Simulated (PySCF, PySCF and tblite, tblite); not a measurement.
# C₅H₈N₂: a path driven as rotation about a bond, and NMR exchange, part 2 of 2

PySCF and tblite. Atoms count from 0. The steps go on from the part before.

## 7. Shieldings, saddle of leg 1: PBE0/pcSseg-1

What the job is given:

```
{"job": {"kind": "nmr", "xc": "PBE0", "basis": "pcSseg-1", "pop": false}, "charge": 0, "multiplicity": 1}
C     -1.255599     0.780566    -0.028846
N     -0.414546    -0.390401    -0.063464
C     -1.066742    -1.633293     0.255754
C      0.860264    -0.295199    -0.345239
C      1.499136     0.955884    -0.587388
C      2.321489     1.415214     0.416587
N      2.897287     1.913375     1.291357
H     -1.713468     0.884559     0.954999
H     -0.610593     1.640268    -0.233125
H     -2.041058     0.705425    -0.781949
H     -1.890251    -1.812130    -0.439103
H     -0.361940    -2.460700     0.192941
H     -1.474582    -1.591626     1.268153
H      1.389335    -1.258561    -0.311523
H      1.861268     1.146619    -1.589155
```

The log of the run:

```text
coarse grid: 12520 points
cycle   1  E = -304.2019963229  dE =  1.080e+00  |g| = 5.896e-01  |ddm| = 3.434e+00
cycle   2  E = -303.1897279672  dE =  1.012e+00  |g| = 1.732e+00  |ddm| = 2.902e+00
cycle   3  E = -304.2751124805  dE = -1.085e+00  |g| = 2.932e-01  |ddm| = 2.719e+00
cycle   4  E = -304.2964618962  dE = -2.135e-02  |g| = 1.236e-01  |ddm| = 3.196e-01
cycle   5  E = -304.2994150261  dE = -2.953e-03  |g| = 6.247e-02  |ddm| = 1.440e-01
cycle   6  E = -304.3002654602  dE = -8.504e-04  |g| = 2.042e-02  |ddm| = 6.173e-02
cycle   7  E = -304.3003319890  dE = -6.653e-05  |g| = 1.082e-02  |ddm| = 2.156e-02
cycle   8  E = -304.3003565895  dE = -2.460e-05  |g| = 2.282e-03  |ddm| = 8.752e-03
cycle   9  E = -304.3003577490  dE = -1.159e-06  |g| = 6.820e-04  |ddm| = 3.227e-03
final grid: 121000 points
cycle  10  E = -304.3384567642  dE = -3.395e-05  |g| = 6.888e-03  |ddm| = 2.735e-02
cycle  11  E = -304.3384546437  dE =  2.121e-06  |g| = 7.670e-03  |ddm| = 1.254e-02
cycle  12  E = -304.3384681088  dE = -1.347e-05  |g| = 2.144e-03  |ddm| = 7.057e-03
cycle  13  E = -304.3384691136  dE = -1.005e-06  |g| = 3.684e-04  |ddm| = 1.643e-03
cycle  14  E = -304.3384691351  dE = -2.148e-08  |g| = 2.205e-04  |ddm| = 4.979e-04
cycle  15  E = -304.3384691457  dE = -1.064e-08  |g| = 4.498e-05  |ddm| = 2.054e-04
cycle  16  E = -304.3384691464  dE = -7.481e-10  |g| = 1.483e-05  |ddm| = 8.880e-05
converged SCF energy = -304.3384691464

GIAO shielding tensors (ppm)
atom      isotropic    diamagn.    paramagn.     s11        s22        s33       span
  0 C      148.172     248.521    -100.349    119.837    143.285    181.394     61.556
  1 N       29.544     332.300    -302.756   -171.947     73.308    187.271    359.218
  2 C      144.364     246.585    -102.221    121.940    125.521    185.631     63.691
  3 C      -25.461     254.230    -279.691   -146.792    -28.076     98.484    245.276
  4 C      158.988     254.250     -95.262    115.083    166.146    195.737     80.654
  5 C       62.722     258.841    -196.119    -55.578    -32.858    276.603    332.180
  6 N      -11.131     342.110    -353.241   -247.543    -39.502    253.651    501.195
  7 H       29.051      30.573      -1.523     25.014     26.918     35.220     10.206
  8 H       23.638      28.956      -5.318     17.847     23.879     29.187     11.340
  9 H       29.228      29.990      -0.762     24.728     27.055     35.902     11.174
 10 H       28.414      28.708      -0.294     24.487     26.551     34.203      9.716
 11 H       28.050      29.818      -1.767     24.508     26.887     32.757      8.249
 12 H       28.355      29.250      -0.895     24.746     26.339     33.979      9.234
 13 H       20.501      31.056     -10.555     15.464     18.387     27.651     12.188
 14 H       30.113      29.151       0.962     25.097     28.413     36.828     11.730
```

It took 12 s on 1 thread of Arm Neoverse V2, shared host; peak memory 0.82 GiB.

This run: HOMO -4.71 eV, LUMO -2.21 eV; dipole 10.19 D.

## 8. Shieldings, end: PBE0/pcSseg-1

What the job is given:

```
{"job": {"kind": "nmr", "xc": "PBE0", "basis": "pcSseg-1", "pop": false}, "charge": 0, "multiplicity": 1}
C     -1.403345     0.733433    -0.337080
N     -0.520143    -0.327825     0.076960
C     -1.041354    -1.666856    -0.010053
C      0.809961    -0.113024     0.184955
C      1.455823     1.062574     0.029172
C      2.833766     1.151691     0.235772
N      3.969699     1.237255     0.396456
H     -1.204914     1.630138     0.250090
H     -1.284362     0.975028    -1.399465
H     -2.433457     0.428262    -0.162685
H     -1.269720    -1.941536    -1.046556
H     -0.315251    -2.375024     0.383347
H     -1.958622    -1.746505     0.577678
H      1.386253    -0.987792     0.458285
H      0.961482     1.977739    -0.258310
```

The log of the run:

```text
coarse grid: 12520 points
cycle   1  E = -304.3121750213  dE =  9.860e-01  |g| = 4.635e-01  |ddm| = 3.487e+00
cycle   2  E = -304.1726822076  dE =  1.395e-01  |g| = 9.118e-01  |ddm| = 1.450e+00
cycle   3  E = -304.3691534503  dE = -1.965e-01  |g| = 1.285e-01  |ddm| = 9.570e-01
cycle   4  E = -304.3726996183  dE = -3.546e-03  |g| = 5.138e-02  |ddm| = 1.342e-01
cycle   5  E = -304.3731300184  dE = -4.304e-04  |g| = 2.815e-02  |ddm| = 5.701e-02
cycle   6  E = -304.3733143819  dE = -1.844e-04  |g| = 3.331e-03  |ddm| = 2.525e-02
cycle   7  E = -304.3733170634  dE = -2.681e-06  |g| = 1.121e-03  |ddm| = 4.068e-03
final grid: 121000 points
cycle   8  E = -304.4126258195  dE = -3.921e-05  |g| = 7.954e-03  |ddm| = 3.793e-02
cycle   9  E = -304.4126223364  dE =  3.483e-06  |g| = 8.855e-03  |ddm| = 1.409e-02
cycle  10  E = -304.4126411570  dE = -1.882e-05  |g| = 1.866e-03  |ddm| = 8.048e-03
cycle  11  E = -304.4126419681  dE = -8.111e-07  |g| = 2.851e-04  |ddm| = 1.736e-03
cycle  12  E = -304.4126419833  dE = -1.521e-08  |g| = 1.142e-04  |ddm| = 2.816e-04
cycle  13  E = -304.4126419854  dE = -2.113e-09  |g| = 6.148e-05  |ddm| = 1.251e-04
cycle  14  E = -304.4126419861  dE = -7.437e-10  |g| = 1.835e-05  |ddm| = 5.049e-05
converged SCF energy = -304.4126419861

GIAO shielding tensors (ppm)
atom      isotropic    diamagn.    paramagn.     s11        s22        s33       span
  0 C      150.375     247.305     -96.930    128.084    137.883    185.159     57.074
  1 N      173.362     329.985    -156.623    102.193    196.100    221.793    119.601
  2 C      140.911     245.370    -104.459    109.101    127.400    186.230     77.129
  3 C       28.227     252.829    -224.602    -77.022     43.313    118.389    195.411
  4 C      119.492     255.801    -136.308     53.542    136.181    168.754    115.212
  5 C       62.579     257.069    -194.490    -51.121    -50.630    289.489    340.610
  6 N      -38.060     341.069    -379.128   -213.338   -139.016    238.175    451.513
  7 H       28.851      30.730      -1.879     24.738     27.387     34.428      9.690
  8 H       29.154      30.247      -1.094     25.545     26.477     35.439      9.894
  9 H       29.145      30.074      -0.930     24.701     27.922     34.812     10.111
 10 H       28.598      29.260      -0.662     24.662     26.037     35.096     10.434
 11 H       28.772      29.986      -1.214     24.886     27.326     34.103      9.217
 12 H       28.732      29.327      -0.595     24.605     26.550     35.040     10.435
 13 H       24.950      32.645      -7.694     22.303     23.412     29.136      6.833
 14 H       27.973      31.275      -3.302     23.448     28.322     32.148      8.700
```

It took 12 s on 1 thread of Arm Neoverse V2, shared host; peak memory 0.82 GiB.

This run: HOMO -6.23 eV, LUMO -0.34 eV; dipole 7.33 D.

## 9. Kinetics and line shapes

What the job is given:

```
{"job": {"smiles": "CN(C)C=CC#N", "charge": 0, "mult": 1, "motion": "rotation", "what": "push-pull alkene", "atoms": [3, 4], "drives": [{"terms": [["t", [1, 3, 4, 5], 0.25], ["t", [1, 3, 4, 14], 0.25], ["t", [13, 3, 4, 5], 0.25], ["t", [13, 3, 4, 14], 0.25]], "by": 180, "n": 12}], "study": "path", "level": {"kind": "nmr", "xc": "PBE0", "basis": "pcSseg-1"}, "fields": [60, 200, 270], "first": 5, "seed": 368, "kind": "path"}, "charge": 0, "multiplicity": 1}
C     -1.025046     0.772516     0.343006
N     -0.386101    -0.410962    -0.174322
C     -1.130672    -1.635446    -0.036291
C      0.930000    -0.440400    -0.469119
C      1.837728     0.562033    -0.433336
C      1.654884     1.875373     0.000075
N      1.581601     2.969796     0.352421
H     -0.821114     0.911901     1.410032
H     -0.668562     1.651130    -0.190514
H     -2.101682     0.686803     0.200114
H     -2.097601    -1.539222    -0.535911
H     -0.587133    -2.461953    -0.489421
H     -1.310884    -1.872984     1.018315
H      1.276037    -1.407818    -0.812359
H      2.844133     0.347223    -0.765457
```

The log of the run:

```text
stationary points (kcal/mol above the start)
  n  kind          group   xTB      DFT    lowest mode
  0  minimum      C1       0.00     0.00      61.6
  1  saddle       C1      48.99    45.29   -2473.8
  2  minimum      C1      -0.20    -1.10      91.8

GFN2-xTB energies: T/K, barrier G, reaction G (kcal/mol), k forward, k back (1/s)
 150.00    46.20    -0.33   1.51e-55   4.97e-56
 200.00    46.22    -0.37   1.29e-38   5.14e-39
 250.00    46.23    -0.41      2e-28   8.71e-29
 298.15    46.24    -0.47   7.98e-22   3.64e-22
 350.00    46.23    -0.53   9.86e-17   4.61e-17
 400.00    46.23    -0.60   4.61e-13   2.18e-13
 500.00    46.21    -0.74   6.62e-08   3.14e-08

PBE0/pcSseg-1 + D3(BJ) energies: T/K, barrier G, reaction G (kcal/mol), k forward, k back (1/s)
 150.00    42.50    -1.22   3.71e-50   6.11e-52
 200.00    42.52    -1.26   1.43e-34      6e-36
 250.00    42.53    -1.31   3.43e-25   2.48e-26
 298.15    42.54    -1.36   4.11e-19   4.15e-20
 350.00    42.53    -1.42   2.01e-14   2.61e-15
 400.00    42.53    -1.49   4.85e-11   7.45e-12
 500.00    42.51    -1.63   2.74e-06    5.3e-07
```

Barriers by level (kcal/mol; entropies in cal/(mol K)). Zero-point and thermal terms come from xTB in every row. ΔG‡ leaves symmetry out; the rate counts one path; effective ΔG‡, where given, is the barrier that would give that rate by Eyring's equation alone:

```tsv
level	ΔE‡	with zero-point	ΔH‡	ΔS‡	ΔG‡ (298 K)	ΔE of reaction	k at 298 K (1/s)	effective ΔG‡
GFN2-xTB	48.99	46.13	46.06	-0.6	46.24	-0.20	8e-22	46.24
PBE0/pcSseg-1 + D3(BJ)	45.29	42.43	42.36	-0.6	42.54	-1.10	4.1e-19	42.54
```

Sites that the driver pairs across this motion, and where their lines would merge (no couplings; faster rotations or exchange between molecules can average them sooner):

```tsv
nucleus	sites: shielding (ppm)	proton frequency (MHz)	spread (Hz)	coalescence (K)	lines at 298 K
13C	C3: 32.4; C3 (end): 28.2	270	282	above 800	–
15N	N6: -47.4; N6 (end): -38.1	270	254	above 800	–
15N	N1: 165.0; N1 (end): 173.4	270	229	above 800	–
13C	C4: 122.8; C4 (end): 119.5	270	224	above 800	–
1H	H7, H8, H9: 28.27; H7, H8, H9 (end): 29.05	270	211	above 800	–
1H	H13: 25.70; H13 (end): 24.95	270	202	above 800	–
13C	C0: 148.5; C0 (end): 150.4	270	128	above 800	–
13C	C5: 61.5; C5 (end): 62.6	270	70	above 800	–
```

Rows that set an atom against itself at the end compare its shielding in the two forms.

## 10. Results

What follows sums up all 2 parts.

| quantity | value |
| --- | --- |
| barrier (PBE0/pcSseg-1 + D3(BJ)) | ΔE‡ 45.3, ΔG‡(298 K) 42.5 kcal/mol |
| barrier (GFN2-xTB) | ΔE‡ 49.0 kcal/mol |
| rate at 298 K | 4.1e-19 s⁻¹ |
| end of the path | -1.1 kcal/mol from the start |
| stages that failed or stayed incomplete | 1 |

DFT puts the top 45.3 kcal/mol above the start (xTB: 49.0); the rate from the DFT barrier is 4.1e-19 s⁻¹ at 298 K. An error of 1.4 kcal/mol changes that rate tenfold. A twisted double bond can be a diradical, which a closed-shell calculation places too high.
